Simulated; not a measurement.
# EuAl2Si2: the cost of one run

Computed with an electronic-structure code (DFT PBE, scalar-relativistic, plane waves, PAW, unless a step's input says otherwise).

## Step 1: Starting point

The structure is trigonal, space group P-3m1 (No. 164). The conventional cell has a = 4.195 Å, b = 4.195 Å, c = 7.283 Å, α = 90.00°, β = 90.00°, γ = 120.00°. Eu (site symmetry -3m) is surrounded by 6 Si at 3.08 Å. Al (site symmetry 3m) has 4 Si at 2.55 to 2.68 Å in its first shell of neighbours. Around Si (site symmetry 3m) lie 4 Al at 2.55 to 2.68 Å and 3 Eu at 3.08 Å.

As a file:

```
Eu Al Si
1.0
     4.19489    0.00000    0.00000
    -2.09744    3.63288    0.00000
     0.00000    0.00000    7.28312
Eu Al Si
1 2 2
Cartesian
  0.0000 0.0000 0.0000
  0.0000 2.4219 4.5869
  2.0974 1.2110 2.6962
  0.0000 2.4219 1.9060
  2.0974 1.2110 5.3771
```

Starting moments: Eu 7.00 μB.

## Step 2: At the starting volume (PBE, 6×6×4 mesh)

The input, input.yaml:

```yaml
crystal:
  lattice:
    - [4.19488981, 0.0, 0.0]
    - [-2.0974449, 3.63288114, 0.0]
    - [0.0, 0.0, 7.28311698]
  atoms:
    - { symbol: Eu, position: [0.0, 0.0, 0.0], spin: 7.0 }
    - { symbol: Al, position: [0.3333333333, 0.6666666667, 0.6298] }
    - { symbol: Al, position: [0.6666666667, 0.3333333333, 0.3702] }
    - { symbol: Si, position: [0.3333333333, 0.6666666667, 0.2617] }
    - { symbol: Si, position: [0.6666666667, 0.3333333333, 0.7383] }
basis:
  ecutwfc: 420
kpoints:
  mp_grid: { grid: [6, 6, 4] }
hamiltonian:
  xc: pbe
scf:
  occupations: { method: gaussian, width: 0.1 }
  lower_state_search: "off"
output:
  forces: true
  stress: true
  eigenvalues: true
  populations: true
  hubbard: { sites: [{ species: Eu, l: f }] }
magnetization:
  spin_polarized: true
```

The run is started by

```sh
$ dft run input.yaml --threads 8 --pin off --max-ram 14336MiB --backend cpu --events-out ev --progress --plain --runs-dir out
```

**Question.** How long does this run take on 8 threads of Intel Xeon 6975P-C (Granite Rapids), shared host, and how much memory does it need?

About 1.8 s, with a peak of 0.65 GiB.
